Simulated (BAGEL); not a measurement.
# GaSiH3F2 (SMILES [F][Ga]([F])[SiH3]) at HF/3-21G (density fitting with qzvpp-jkfit)

Aim: the vertical ionisation energy of GaSiH3F2 at HF/3-21G (density fitting with qzvpp-jkfit), from 2 runs. 

The calculation is run with BAGEL 1.2.2.

3 further runs of the same task are left out: 2 that didn't finish, 1 set aside as unsound or not needed.

## Step 1: The structure to begin with

GaSiH3F2: 7 atoms, total charge 0, spin state singlet. SMILES: `[F][Ga]([F])[SiH3]`. The shape is that of a PBE0-D4/def2-TZVP optimisation.

Bond lengths: F1–Ga2 1.750 Å, Ga2–F3 1.749 Å, Ga2–Si4 2.387 Å, Si4–H5 1.483 Å, Si4–H6 1.483 Å, Si4–H7 1.484 Å. Angles: F1–Ga2–F3 110.4°, F1–Ga2–Si4 124.5°, F3–Ga2–Si4 125.2°, Ga2–Si4–H5 109.3°, Ga2–Si4–H6 108.8°, Ga2–Si4–H7 107.8°, H5–Si4–H6 110.6°, H5–Si4–H7 110.2°, H6–Si4–H7 110.0°.

## Step 2: The energy at HF/3-21G (density fitting with qzvpp-jkfit)

job.json

```json
{ "bagel": [

{
  "title": "molecule",
  "basis": "3-21g",
  "df_basis": "qzvpp-jkfit",
  "angstrom": true,
  "geometry": [
    { "atom": "F", "xyz": [    0.337700,   -1.716900,    2.042000 ] },
    { "atom": "Ga", "xyz": [    0.749800,   -0.872200,    0.566000 ] },
    { "atom": "F", "xyz": [    2.304600,   -1.409500,   -0.029300 ] },
    { "atom": "Si", "xyz": [   -0.636100,    0.761900,   -0.486900 ] },
    { "atom": "H", "xyz": [    0.191200,    1.594100,   -1.392900 ] },
    { "atom": "H", "xyz": [   -1.267600,    1.599600,    0.561500 ] },
    { "atom": "H", "xyz": [   -1.679500,    0.043100,   -1.260400 ] }
  ]
},
{
  "title": "hf"
},
{
  "title": "print",
  "file": "orbitals.molden",
  "orbitals": true
}

]}
```

Started as:

```sh
BAGEL_NUM_THREADS=1 BAGEL job.json > job.out
```

Standard output:

```text
* using 1 threads per process

  ===============================================================
  ===============================================================

  *** Geometry ***

  { "atom" : "F", "xyz" : [      0.638161,     -3.244471,      3.858821 ] },
  { "atom" : "Ga", "xyz" : [      1.416917,     -1.648219,      1.069585 ] },
  { "atom" : "F", "xyz" : [      4.355063,     -2.663569,     -0.055369 ] },
  { "atom" : "Si", "xyz" : [     -1.202055,      1.439782,     -0.920108 ] },
  { "atom" : "H", "xyz" : [      0.361316,      3.012412,     -2.632200 ] },
  { "atom" : "H", "xyz" : [     -2.395417,      3.022806,      1.061081 ] },
  { "atom" : "H", "xyz" : [     -3.173795,      0.081447,     -2.381811 ] },

  Number of auxiliary basis functions:      602

  Since a DF basis is specified, we compute 2- and 3-index integrals:
    o Being stored without compression. Storage requirement is 0.017 GB

  Number of basis functions:       59
  Number of electrons      :       66

    * METHOD: MOLECULE                             0.26

  *** RHF ***

  === Nuclear Repulsion ===
   353.8367823170

      * DIIS with orbital gradients will be used.

  === RHF iteration (3-21g) ===
      0      -2400.64793406          0.02798221           0.07
      1      -2400.81665633          0.01830959           0.07
      2      -2400.89917701          0.00136035           0.07
      3      -2400.90072365          0.00028279           0.07
      4      -2400.90080116          0.00009152           0.07
      5      -2400.90081011          0.00001944           0.07
      6      -2400.90081048          0.00000368           0.07
      7      -2400.90081049          0.00000087           0.07
      8      -2400.90081049          0.00000043           0.07
      9      -2400.90081049          0.00000009           0.07
     10      -2400.90081049          0.00000003           0.07
     11      -2400.90081049          0.00000001           0.07
    * SCF iteration converged.

    * Permanent dipole moment:
           (    0.747405,    -0.912821,     0.578715) a.u.

    * METHOD: HF                                   0.99

    * METHOD: PRINT                                0.01

  ===============================================================
```

Wall time 1.4 s (1 thread of Arm Neoverse V2, shared host); peak memory 0.12 GiB.

## Step 3: The doublet cation

job.json

```json
{ "bagel" : [

{
  "title" : "molecule",
  "basis" : "3-21g",
  "df_basis" : "qzvpp-jkfit",
  "angstrom" : true,
  "geometry" : [
    { "atom" : "F", "xyz" : [       0.337700,      -1.716900,       2.042000 ] },
    { "atom" : "Ga", "xyz" : [       0.749800,      -0.872200,       0.566000 ] },
    { "atom" : "F", "xyz" : [       2.304600,      -1.409500,      -0.029300 ] },
    { "atom" : "Si", "xyz" : [      -0.636100,       0.761900,      -0.486900 ] },
    { "atom" : "H", "xyz" : [       0.191200,       1.594100,      -1.392900 ] },
    { "atom" : "H", "xyz" : [      -1.267600,       1.599600,       0.561500 ] },
    { "atom" : "H", "xyz" : [      -1.679500,       0.043100,      -1.260400 ] }
  ]
},

{
  "title" : "uhf",
  "charge" : 1,
  "nopen" : 1
},

{
  "title" : "print",
  "file" : "orbitals.molden",
  "orbitals" : true
}

]}
```

Started as:

```sh
BAGEL_NUM_THREADS=1 BAGEL job.json > job.out
```

Standard output:

```text
* using 1 threads per process

  ===============================================================
  ===============================================================

  *** Geometry ***

  { "atom" : "F", "xyz" : [      0.638161,     -3.244471,      3.858821 ] },
  { "atom" : "Ga", "xyz" : [      1.416917,     -1.648219,      1.069585 ] },
  { "atom" : "F", "xyz" : [      4.355063,     -2.663569,     -0.055369 ] },
  { "atom" : "Si", "xyz" : [     -1.202055,      1.439782,     -0.920108 ] },
  { "atom" : "H", "xyz" : [      0.361316,      3.012412,     -2.632200 ] },
  { "atom" : "H", "xyz" : [     -2.395417,      3.022806,      1.061081 ] },
  { "atom" : "H", "xyz" : [     -3.173795,      0.081447,     -2.381811 ] },

  Number of auxiliary basis functions:      602

  Since a DF basis is specified, we compute 2- and 3-index integrals:
    o Being stored without compression. Storage requirement is 0.017 GB

  Number of basis functions:       59
  Number of electrons      :       66

    * METHOD: MOLECULE                             0.26

  *** Open-shell HF ***

  === Nuclear Repulsion ===
   353.8367823170

      * DIIS with orbital gradients will be used.

  === UHF iteration (3-21g) ===
      0      -2400.21722248          0.05408889           0.14
      1      -2400.37676678          0.04301060           0.14
      2      -2400.44531186          0.02920426           0.14
      3      -2400.49758211          0.00121491           0.14
      4      -2400.49821452          0.00042302           0.14
      5      -2400.49833648          0.00015920           0.14
      6      -2400.49836603          0.00009325           0.14
      7      -2400.49838177          0.00005358           0.14
      8      -2400.49838864          0.00002217           0.14
      9      -2400.49838958          0.00001238           0.14
     10      -2400.49838978          0.00000508           0.14
     11      -2400.49838981          0.00000234           0.14
     12      -2400.49838981          0.00000115           0.13
     13      -2400.49838982          0.00000065           0.14
     14      -2400.49838982          0.00000045           0.14
     15      -2400.49838982          0.00000034           0.14
     16      -2400.49838982          0.00000030           0.14
     17      -2400.49838982          0.00000018           0.14
     18      -2400.49838982          0.00000014           0.14
     19      -2400.49838982          0.00000009           0.14
     20      -2400.49838982          0.00000005           0.13
     21      -2400.49838982          0.00000003           0.13
     22      -2400.49838982          0.00000002           0.13
     23      -2400.49838982          0.00000001           0.14
     24      -2400.49838982          0.00000001           0.14
    * SCF iteration converged.

    * S^2 (UHF) is 0.7663

    * Permanent dipole moment:
           (    1.779507,    -2.129231,     1.361966) a.u.

    * METHOD: UHF                                  3.58

    * METHOD: PRINT                                0.01

  ===============================================================
```

Run time: 4.2 s. Hardware: 1 thread of Arm Neoverse V2, shared host; peak memory 0.12 GiB.

## Step 4: What came out

At HF/3-21G (density fitting with qzvpp-jkfit):

| quantity | value |
| --- | --- |
| singlet GaSiH3F2: total energy | -2400.90081 Eh |
| singlet GaSiH3F2: dipole moment | 3.34 D |
| singlet GaSiH3F2: HOMO energy | -11.64 eV |
| singlet GaSiH3F2: LUMO energy | 1.30 eV |
| singlet GaSiH3F2: HOMO–LUMO gap | 12.94 eV |
| doublet cation: total energy | -2400.49839 Eh |
| doublet cation: ⟨S²⟩ | 0.766 |
| vertical ionisation energy (to the doublet cation) | 10.950 eV |

The vertical ionisation energy comes to 10.95 eV (253 kcal/mol). −ε(HOMO) before ionisation, 11.64 eV, is 0.69 eV above this ionisation energy.
